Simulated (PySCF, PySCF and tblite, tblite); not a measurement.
# C6H10O2: conformers and averaged spectra, part 2 of 4

PySCF and tblite. Atoms count from 0.

### 9 DFT optimisation, start 5: PBE0-D3(BJ)/def2-SVP

What the job is given:

```
{"job": {"kind": "geom", "xc": "PBE0", "basis": "def2-SVP", "d3": "d3bj", "grid": 1, "maxiter": 40}, "charge": 0, "multiplicity": 1}
O     -2.754597    -0.710600    -1.130654
C     -1.724891    -0.112261    -0.993992
C     -1.112579     0.248986     0.335744
C     -0.257649    -0.931918     0.834632
C      0.978277    -1.096763    -0.047657
C      1.715337     0.239264    -0.151259
O      0.879092     1.265022    -0.638523
C     -0.220953     1.491342     0.206475
H     -1.125284     0.213831    -1.864162
H     -1.917287     0.432664     1.054076
H      0.052912    -0.726562     1.862582
H     -0.855376    -1.844757     0.834399
H      0.680816    -1.423492    -1.045126
H      1.646973    -1.847516     0.375206
H      2.107568     0.520475     0.839270
H      2.546873     0.175307    -0.855604
H     -0.774118     2.322524    -0.237026
H      0.126128     1.790771     1.208500
```

Output:

```text
step      E/eV     max force
  0    -10459.46057   0.8112
  1    -10459.49505   0.4383
  2    -10459.49752   0.4075
  3    -10459.50224   0.2332
  4    -10459.50331   0.2538
  5    -10459.50403   0.4109
  6    -10459.50556   0.4853
  7    -10459.50870   0.2222
  8    -10459.50777   0.8749
  9    -10459.51362   0.1438
 10    -10459.51636   0.2705
 11    -10459.51692   0.9407
 12    -10459.52550   0.2485
 13    -10459.53456   0.4896
 14    -10459.53780   1.0532
 15    -10459.54851   0.1411
 16    -10459.55850   0.3201
 17    -10459.55977   1.3703
 18    -10459.56979   0.3348
 19    -10459.57681   0.3148
 20    -10459.58159   0.7965
 21    -10459.58657   0.0955
 22    -10459.58959   0.2725
 23    -10459.58856   0.7371
 24    -10459.59224   0.0895
 25    -10459.59395   0.2738
 26    -10459.59474   0.1916
 27    -10459.59549   0.2297
 28    -10459.59595   0.0957
 29    -10459.59612   0.0855
 30    -10459.59632   0.0590
 31    -10459.59674   0.0868
 32    -10459.59708   0.0761
 33    -10459.59724   0.0260
 34    -10459.59727   0.0065
```

Wall time 10 min (1 thread of Arm Neoverse N1, shared host); peak memory 0.67 GiB.

Relaxing gained 0.137 eV and moved the atoms by 0.41 Å on average (rms).

### 10 Shieldings, conformer 1: PBE0/pcSseg-1

What the job is given:

```
{"job": {"xc": "PBE0", "basis": "pcSseg-1", "kind": "nmr", "pop": true}, "charge": 0, "multiplicity": 1}
O     -2.780119     1.286469    -0.725910
C     -2.325013     0.220754    -0.405697
C     -0.983399     0.021784     0.240821
C     -0.131312    -0.979138    -0.550000
C      1.251532    -1.092306     0.080831
C      1.855879     0.290480     0.275434
O      1.019297     1.118538     1.038393
C     -0.227493     1.330476     0.433614
H     -2.900400    -0.726777    -0.587161
H     -1.180380    -0.421099     1.237618
H     -0.628697    -1.961581    -0.600643
H     -0.032108    -0.618953    -1.590277
H      1.917041    -1.710674    -0.542651
H      1.172207    -1.585563     1.064349
H      2.816526     0.232927     0.808136
H      2.050320     0.754159    -0.715599
H     -0.109445     1.828956    -0.550514
H     -0.793195     2.017861     1.077605
```

Output:

```text
coarse grid: 14888 points
cycle   1  E = -384.3779448508  dE =  1.191e+00  |g| = 8.904e-01  |ddm| = 3.723e+00
cycle   2  E = -383.9580718638  dE =  4.199e-01  |g| = 1.729e+00  |ddm| = 2.538e+00
cycle   3  E = -384.5262805705  dE = -5.682e-01  |g| = 1.895e-01  |ddm| = 1.924e+00
cycle   4  E = -384.5324450561  dE = -6.164e-03  |g| = 9.369e-02  |ddm| = 2.276e-01
cycle   5  E = -384.5340021090  dE = -1.557e-03  |g| = 1.863e-02  |ddm| = 8.511e-02
cycle   6  E = -384.5340647325  dE = -6.262e-05  |g| = 6.893e-03  |ddm| = 2.046e-02
cycle   7  E = -384.5340739274  dE = -9.195e-06  |g| = 1.490e-03  |ddm| = 6.115e-03
final grid: 143384 points
cycle   8  E = -384.6038305673  dE = -1.689e-05  |g| = 1.654e-02  |ddm| = 2.994e-02
cycle   9  E = -384.6037155554  dE =  1.150e-04  |g| = 2.980e-02  |ddm| = 3.471e-02
cycle  10  E = -384.6038813004  dE = -1.657e-04  |g| = 3.277e-03  |ddm| = 2.410e-02
cycle  11  E = -384.6038833896  dE = -2.089e-06  |g| = 3.306e-04  |ddm| = 2.372e-03
cycle  12  E = -384.6038834060  dE = -1.640e-08  |g| = 1.680e-04  |ddm| = 4.840e-04
cycle  13  E = -384.6038834116  dE = -5.571e-09  |g| = 3.398e-05  |ddm| = 1.855e-04
cycle  14  E = -384.6038834118  dE = -2.336e-10  |g| = 9.479e-06  |ddm| = 4.242e-05
converged SCF energy = -384.6038834118

GIAO shielding tensors (ppm)
atom      isotropic    diamagn.    paramagn.     s11        s22        s33       span
  0 O     -356.778     398.073    -754.851   -997.486   -451.333    378.484   1375.970
  1 C      -22.205     246.223    -268.428   -118.134    -32.890     84.410    202.543
  2 C      134.210     253.926    -119.716    104.739    138.208    159.682     54.943
  3 C      158.449     248.687     -90.239    152.927    156.695    165.723     12.796
  4 C      156.020     247.933     -91.913    147.863    157.827    162.370     14.507
  5 C      115.871     244.227    -128.355     91.792    102.206    153.615     61.823
  6 O      297.681     395.307     -97.626    245.302    300.700    347.041    101.739
  7 C      115.922     244.005    -128.083     90.589    101.111    156.066     65.477
  8 H       21.633      26.870      -5.237     19.083     20.068     25.748      6.665
  9 H       29.337      32.187      -2.850     25.611     28.292     34.108      8.497
 10 H       29.226      31.021      -1.795     25.256     26.482     35.940     10.684
 11 H       30.338      31.707      -1.369     27.370     28.079     35.563      8.193
 12 H       29.945      29.494       0.451     25.764     27.415     36.657     10.893
 13 H       29.713      30.286      -0.573     25.958     27.725     35.455      9.496
 14 H       27.451      28.015      -0.564     22.980     26.455     32.917      9.936
 15 H       28.249      29.488      -1.239     23.495     27.712     33.539     10.044
 16 H       28.125      30.664      -2.540     23.598     27.758     33.017      9.419
 17 H       27.202      29.565      -2.364     22.725     26.755     32.125      9.400
```

Run time: 43 s. Hardware: 1 thread of Arm Neoverse N1, shared host; peak memory 1.1 GiB.

This run: HOMO -7.25 eV, LUMO -0.76 eV; dipole 3.14 D.

### 11 Single-point energy, conformer 1: PBE0/def2-TZVP

Changed since step 10:

```diff
@@ -1,2 +1,2 @@
-{"job": {"xc": "PBE0", "basis": "pcSseg-1", "kind": "nmr", "pop": true}, "charge": 0, "multiplicity": 1}
+{"job": {"xc": "PBE0", "basis": "def2-TZVP", "kind": "sp"}, "charge": 0, "multiplicity": 1}
 O     -2.780119     1.286469    -0.725910
```

Output:

```text
coarse grid: 14888 points
cycle   1  E = -384.6403832539  dE =  1.182e+00  |g| = 9.142e-01  |ddm| = 3.143e+00
cycle   2  E = -384.1769317962  dE =  4.635e-01  |g| = 1.809e+00  |ddm| = 4.629e+00
cycle   3  E = -384.7951680633  dE = -6.182e-01  |g| = 1.966e-01  |ddm| = 3.853e+00
cycle   4  E = -384.8014696491  dE = -6.302e-03  |g| = 1.050e-01  |ddm| = 2.546e-01
cycle   5  E = -384.8034358826  dE = -1.966e-03  |g| = 2.165e-02  |ddm| = 1.109e-01
cycle   6  E = -384.8035206994  dE = -8.482e-05  |g| = 7.463e-03  |ddm| = 2.620e-02
cycle   7  E = -384.8035313620  dE = -1.066e-05  |g| = 1.690e-03  |ddm| = 1.002e-02
cycle   8  E = -384.8035319316  dE = -5.696e-07  |g| = 5.694e-04  |ddm| = 3.316e-03
final grid: 143384 points
cycle   9  E = -384.7905929152  dE = -8.038e-05  |g| = 1.377e-02  |ddm| = 9.815e-02
cycle  10  E = -384.7905175639  dE =  7.535e-05  |g| = 2.438e-02  |ddm| = 2.566e-02
cycle  11  E = -384.7906270611  dE = -1.095e-04  |g| = 2.908e-03  |ddm| = 2.027e-02
cycle  12  E = -384.7906286288  dE = -1.568e-06  |g| = 5.472e-04  |ddm| = 3.328e-03
cycle  13  E = -384.7906286766  dE = -4.781e-08  |g| = 1.990e-04  |ddm| = 6.264e-04
cycle  14  E = -384.7906286842  dE = -7.617e-09  |g| = 5.580e-05  |ddm| = 2.664e-04
cycle  15  E = -384.7906286848  dE = -6.379e-10  |g| = 1.229e-05  |ddm| = 7.156e-05
converged SCF energy = -384.7906286848
```

Run time: 44 s. Hardware: 1 thread of Arm Neoverse N1, shared host; peak memory 1.1 GiB.

Key values: HOMO -7.24 eV, LUMO -0.78 eV; dipole 3.12 D.

### 12 Shieldings, conformer 2: PBE0/pcSseg-1

What the job is given:

```
{"job": {"xc": "PBE0", "basis": "pcSseg-1", "kind": "nmr", "pop": false}, "charge": 0, "multiplicity": 1}
O      2.674512    -0.159275    -1.385875
C      2.361072    -0.187052    -0.225886
C      0.969301     0.043617     0.294488
C     -0.048658     0.336027    -0.798789
C     -1.442434     0.462709    -0.194103
C     -1.749301    -0.733297     0.693166
O     -0.768808    -0.908834     1.687245
C      0.500015    -1.139941     1.151437
H      3.127447    -0.398840     0.567484
H      1.041625     0.908048     0.984655
H      0.235668     1.241058    -1.356712
H     -0.023933    -0.490885    -1.529805
H     -2.207184     0.547583    -0.982759
H     -1.504143     1.380112     0.415883
H     -2.707483    -0.608848     1.218432
H     -1.824011    -1.651448     0.072367
H      0.497316    -2.059979     0.527737
H      1.182505    -1.312642     1.997984
```

Output:

```text
coarse grid: 14888 points
cycle   1  E = -384.3748487762  dE =  1.193e+00  |g| = 8.938e-01  |ddm| = 3.723e+00
cycle   2  E = -383.9496424812  dE =  4.252e-01  |g| = 1.739e+00  |ddm| = 2.540e+00
cycle   3  E = -384.5246776510  dE = -5.750e-01  |g| = 1.898e-01  |ddm| = 1.927e+00
cycle   4  E = -384.5308083084  dE = -6.131e-03  |g| = 9.474e-02  |ddm| = 2.311e-01
cycle   5  E = -384.5323844870  dE = -1.576e-03  |g| = 1.884e-02  |ddm| = 8.636e-02
cycle   6  E = -384.5324486423  dE = -6.416e-05  |g| = 7.009e-03  |ddm| = 2.051e-02
cycle   7  E = -384.5324583596  dE = -9.717e-06  |g| = 1.459e-03  |ddm| = 6.452e-03
final grid: 143384 points
cycle   8  E = -384.6036019853  dE = -2.927e-05  |g| = 1.662e-02  |ddm| = 3.570e-02
cycle   9  E = -384.6034855883  dE =  1.164e-04  |g| = 2.999e-02  |ddm| = 3.556e-02
cycle  10  E = -384.6036535271  dE = -1.679e-04  |g| = 3.323e-03  |ddm| = 2.444e-02
cycle  11  E = -384.6036556853  dE = -2.158e-06  |g| = 4.195e-04  |ddm| = 2.503e-03
cycle  12  E = -384.6036557130  dE = -2.773e-08  |g| = 1.747e-04  |ddm| = 5.315e-04
cycle  13  E = -384.6036557188  dE = -5.788e-09  |g| = 4.632e-05  |ddm| = 2.012e-04
cycle  14  E = -384.6036557193  dE = -4.324e-10  |g| = 9.153e-06  |ddm| = 5.165e-05
converged SCF energy = -384.6036557193

GIAO shielding tensors (ppm)
atom      isotropic    diamagn.    paramagn.     s11        s22        s33       span
  0 O     -369.529     400.160    -769.689  -1028.654   -463.953    384.019   1412.673
  1 C      -20.397     245.508    -265.905   -117.407    -32.936     89.152    206.558
  2 C      131.724     253.639    -121.915    100.415    133.567    161.191     60.776
  3 C      160.466     247.041     -86.575    153.785    158.797    168.818     15.033
  4 C      157.512     247.962     -90.449    149.115    160.148    163.274     14.159
  5 C      115.005     244.783    -129.778     90.734    100.960    153.321     62.587
  6 O      289.867     394.917    -105.050    231.938    299.669    337.993    106.055
  7 C      116.183     244.976    -128.793     93.802    102.433    152.314     58.512
  8 H       21.554      26.444      -4.890     19.157     19.750     25.756      6.599
  9 H       29.121      32.367      -3.246     25.370     28.331     33.662      8.292
 10 H       29.473      31.317      -1.844     24.807     27.591     36.021     11.214
 11 H       30.009      31.981      -1.972     26.341     28.462     35.223      8.882
 12 H       29.998      29.843       0.156     25.564     27.657     36.774     11.209
 13 H       29.808      30.562      -0.754     26.191     27.596     35.637      9.446
 14 H       27.431      27.959      -0.528     22.970     26.510     32.812      9.842
 15 H       28.229      29.380      -1.151     23.427     27.690     33.570     10.143
 16 H       28.473      30.138      -1.665     24.347     27.942     33.129      8.781
 17 H       26.978      29.276      -2.299     23.245     25.365     32.323      9.078
```

Run time: 38 s. Hardware: 1 thread of Arm Neoverse N1, shared host; peak memory 0.99 GiB.

Key values: HOMO -7.36 eV, LUMO -0.80 eV; dipole 1.54 D.

### 13 Single-point energy, conformer 2: PBE0/def2-TZVP

Changed since step 12:

```diff
@@ -1,2 +1,2 @@
-{"job": {"xc": "PBE0", "basis": "pcSseg-1", "kind": "nmr", "pop": false}, "charge": 0, "multiplicity": 1}
+{"job": {"xc": "PBE0", "basis": "def2-TZVP", "kind": "sp"}, "charge": 0, "multiplicity": 1}
 O      2.674512    -0.159275    -1.385875
```

Output:

```text
coarse grid: 14888 points
cycle   1  E = -384.6377536712  dE =  1.184e+00  |g| = 9.177e-01  |ddm| = 3.120e+00
cycle   2  E = -384.1681497035  dE =  4.696e-01  |g| = 1.819e+00  |ddm| = 4.801e+00
cycle   3  E = -384.7940811491  dE = -6.259e-01  |g| = 1.959e-01  |ddm| = 3.988e+00
cycle   4  E = -384.8002677123  dE = -6.187e-03  |g| = 1.062e-01  |ddm| = 2.588e-01
cycle   5  E = -384.8022615516  dE = -1.994e-03  |g| = 2.188e-02  |ddm| = 1.145e-01
cycle   6  E = -384.8023481597  dE = -8.661e-05  |g| = 7.574e-03  |ddm| = 2.534e-02
cycle   7  E = -384.8023594317  dE = -1.127e-05  |g| = 1.654e-03  |ddm| = 1.056e-02
cycle   8  E = -384.8023599730  dE = -5.413e-07  |g| = 5.519e-04  |ddm| = 3.374e-03
final grid: 143384 points
cycle   9  E = -384.7904796808  dE = -9.599e-05  |g| = 1.390e-02  |ddm| = 1.140e-01
cycle  10  E = -384.7904046419  dE =  7.504e-05  |g| = 2.445e-02  |ddm| = 3.035e-02
cycle  11  E = -384.7905147106  dE = -1.101e-04  |g| = 3.020e-03  |ddm| = 2.157e-02
cycle  12  E = -384.7905163922  dE = -1.682e-06  |g| = 6.652e-04  |ddm| = 3.657e-03
cycle  13  E = -384.7905164663  dE = -7.413e-08  |g| = 2.073e-04  |ddm| = 7.768e-04
cycle  14  E = -384.7905164741  dE = -7.774e-09  |g| = 6.997e-05  |ddm| = 3.000e-04
cycle  15  E = -384.7905164751  dE = -1.010e-09  |g| = 1.308e-05  |ddm| = 8.852e-05
cycle  16  E = -384.7905164751  dE = -3.627e-11  |g| = 3.074e-06  |ddm| = 1.761e-05
converged SCF energy = -384.7905164751
```

Run time: 48 s. Hardware: 1 thread of Arm Neoverse N1, shared host; peak memory 1.1 GiB.

In short: HOMO -7.34 eV, LUMO -0.83 eV; dipole 1.63 D.

### 14 Shieldings, conformer 3: PBE0/pcSseg-1

What the job is given:

```
{"job": {"xc": "PBE0", "basis": "pcSseg-1", "kind": "nmr", "pop": false}, "charge": 0, "multiplicity": 1}
O      1.593931    -1.394197     1.547619
C      1.796248    -0.485418     0.789416
C      1.032871    -0.238980    -0.492056
C     -0.202992    -1.125893    -0.616320
C     -1.305791    -0.627898     0.314680
C     -1.519922     0.867035     0.145301
O     -0.324220     1.588607     0.324254
C      0.654076     1.236985    -0.610367
H      2.618361     0.254149     0.987672
H      1.759000    -0.462459    -1.299013
H     -0.554743    -1.100810    -1.662317
H      0.059463    -2.168346    -0.382028
H     -1.023369    -0.835438     1.359196
H     -2.249871    -1.163388     0.122781
H     -1.936072     1.079875    -0.863203
H     -2.234450     1.255577     0.885940
H      1.525748     1.885398    -0.423432
H      0.302974     1.441519    -1.643426
```

Output:

```text
coarse grid: 14888 points
cycle   1  E = -384.3765787924  dE =  1.193e+00  |g| = 8.948e-01  |ddm| = 3.713e+00
cycle   2  E = -383.9451433012  dE =  4.314e-01  |g| = 1.744e+00  |ddm| = 2.546e+00
cycle   3  E = -384.5269476517  dE = -5.818e-01  |g| = 1.932e-01  |ddm| = 1.950e+00
cycle   4  E = -384.5331972984  dE = -6.250e-03  |g| = 9.769e-02  |ddm| = 2.350e-01
cycle   5  E = -384.5348804733  dE = -1.683e-03  |g| = 1.793e-02  |ddm| = 8.568e-02
cycle   6  E = -384.5349349999  dE = -5.453e-05  |g| = 7.553e-03  |ddm| = 1.936e-02
cycle   7  E = -384.5349464738  dE = -1.147e-05  |g| = 1.302e-03  |ddm| = 6.598e-03
cycle   8  E = -384.5349467953  dE = -3.214e-07  |g| = 3.657e-04  |ddm| = 1.872e-03
final grid: 143384 points
cycle   9  E = -384.6046714540  dE = -2.457e-05  |g| = 1.477e-02  |ddm| = 3.201e-02
cycle  10  E = -384.6045835936  dE =  8.786e-05  |g| = 2.633e-02  |ddm| = 2.942e-02
cycle  11  E = -384.6047112446  dE = -1.277e-04  |g| = 2.921e-03  |ddm| = 2.042e-02
cycle  12  E = -384.6047128785  dE = -1.634e-06  |g| = 3.451e-04  |ddm| = 2.254e-03
cycle  13  E = -384.6047128960  dE = -1.752e-08  |g| = 1.665e-04  |ddm| = 4.578e-04
cycle  14  E = -384.6047129016  dE = -5.606e-09  |g| = 3.304e-05  |ddm| = 1.851e-04
cycle  15  E = -384.6047129018  dE = -2.133e-10  |g| = 7.626e-06  |ddm| = 3.956e-05
converged SCF energy = -384.6047129018

GIAO shielding tensors (ppm)
atom      isotropic    diamagn.    paramagn.     s11        s22        s33       span
  0 O     -362.815     400.583    -763.399   -984.803   -468.719    365.075   1349.878
  1 C      -22.957     247.328    -270.285   -118.601    -31.931     81.662    200.263
  2 C      133.807     254.744    -120.937    107.049    139.359    155.014     47.965
  3 C      162.253     246.532     -84.278    154.020    164.742    167.999     13.979
  4 C      160.581     248.205     -87.623    149.014    165.030    167.699     18.685
  5 C      114.712     243.978    -129.266     90.071    100.311    153.754     63.683
  6 O      288.829     396.150    -107.322    228.934    302.834    334.718    105.784
  7 C      116.065     244.788    -128.723     91.287    102.051    154.858     63.571
  8 H       21.395      27.568      -6.173     19.266     19.930     24.989      5.723
  9 H       29.712      31.664      -1.951     25.899     28.090     35.148      9.249
 10 H       30.040      30.971      -0.931     26.331     27.940     35.848      9.516
 11 H       28.898      30.493      -1.594     25.512     25.954     35.229      9.718
 12 H       29.433      30.743      -1.310     25.153     28.533     34.614      9.461
 13 H       30.381      29.634       0.747     26.279     27.636     37.229     10.950
 14 H       28.128      29.370      -1.242     23.179     27.910     33.294     10.115
 15 H       27.482      28.299      -0.818     23.016     26.461     32.968      9.951
 16 H       26.895      29.680      -2.785     22.603     26.065     32.018      9.415
 17 H       27.785      30.054      -2.268     23.566     26.970     32.820      9.253
```

Wall time 38 s (1 thread of Arm Neoverse N1, shared host); peak memory 0.91 GiB.

In short: HOMO -7.35 eV, LUMO -0.68 eV; dipole 2.77 D.

### 15 Single-point energy, conformer 3: PBE0/def2-TZVP

Changed since step 14:

```diff
@@ -1,2 +1,2 @@
-{"job": {"xc": "PBE0", "basis": "pcSseg-1", "kind": "nmr", "pop": false}, "charge": 0, "multiplicity": 1}
+{"job": {"xc": "PBE0", "basis": "def2-TZVP", "kind": "sp"}, "charge": 0, "multiplicity": 1}
 O      1.593931    -1.394197     1.547619
```

Output:

```text
coarse grid: 14888 points
cycle   1  E = -384.6385030540  dE =  1.184e+00  |g| = 9.193e-01  |ddm| = 3.171e+00
cycle   2  E = -384.1608466057  dE =  4.777e-01  |g| = 1.826e+00  |ddm| = 4.866e+00
cycle   3  E = -384.7956790313  dE = -6.348e-01  |g| = 1.977e-01  |ddm| = 4.113e+00
cycle   4  E = -384.8017926979  dE = -6.114e-03  |g| = 1.104e-01  |ddm| = 2.700e-01
cycle   5  E = -384.8039650385  dE = -2.172e-03  |g| = 2.074e-02  |ddm| = 1.166e-01
cycle   6  E = -384.8040390574  dE = -7.402e-05  |g| = 8.045e-03  |ddm| = 2.243e-02
cycle   7  E = -384.8040519054  dE = -1.285e-05  |g| = 1.535e-03  |ddm| = 9.785e-03
cycle   8  E = -384.8040523750  dE = -4.696e-07  |g| = 4.046e-04  |ddm| = 3.058e-03
final grid: 143384 points
cycle   9  E = -384.7906231750  dE = -8.238e-05  |g| = 1.405e-02  |ddm| = 1.100e-01
cycle  10  E = -384.7905461144  dE =  7.706e-05  |g| = 2.479e-02  |ddm| = 2.860e-02
cycle  11  E = -384.7906583927  dE = -1.123e-04  |g| = 2.908e-03  |ddm| = 2.128e-02
cycle  12  E = -384.7906599586  dE = -1.566e-06  |g| = 5.432e-04  |ddm| = 3.419e-03
cycle  13  E = -384.7906600039  dE = -4.534e-08  |g| = 2.077e-04  |ddm| = 6.220e-04
cycle  14  E = -384.7906600124  dE = -8.431e-09  |g| = 5.626e-05  |ddm| = 3.067e-04
cycle  15  E = -384.7906600130  dE = -6.478e-10  |g| = 9.548e-06  |ddm| = 7.133e-05
converged SCF energy = -384.7906600130
```

It took 45 s on 1 thread of Arm Neoverse N1, shared host; peak memory 1.1 GiB.

This run: HOMO -7.34 eV, LUMO -0.72 eV; dipole 2.74 D.

[end of part 2 of 4]
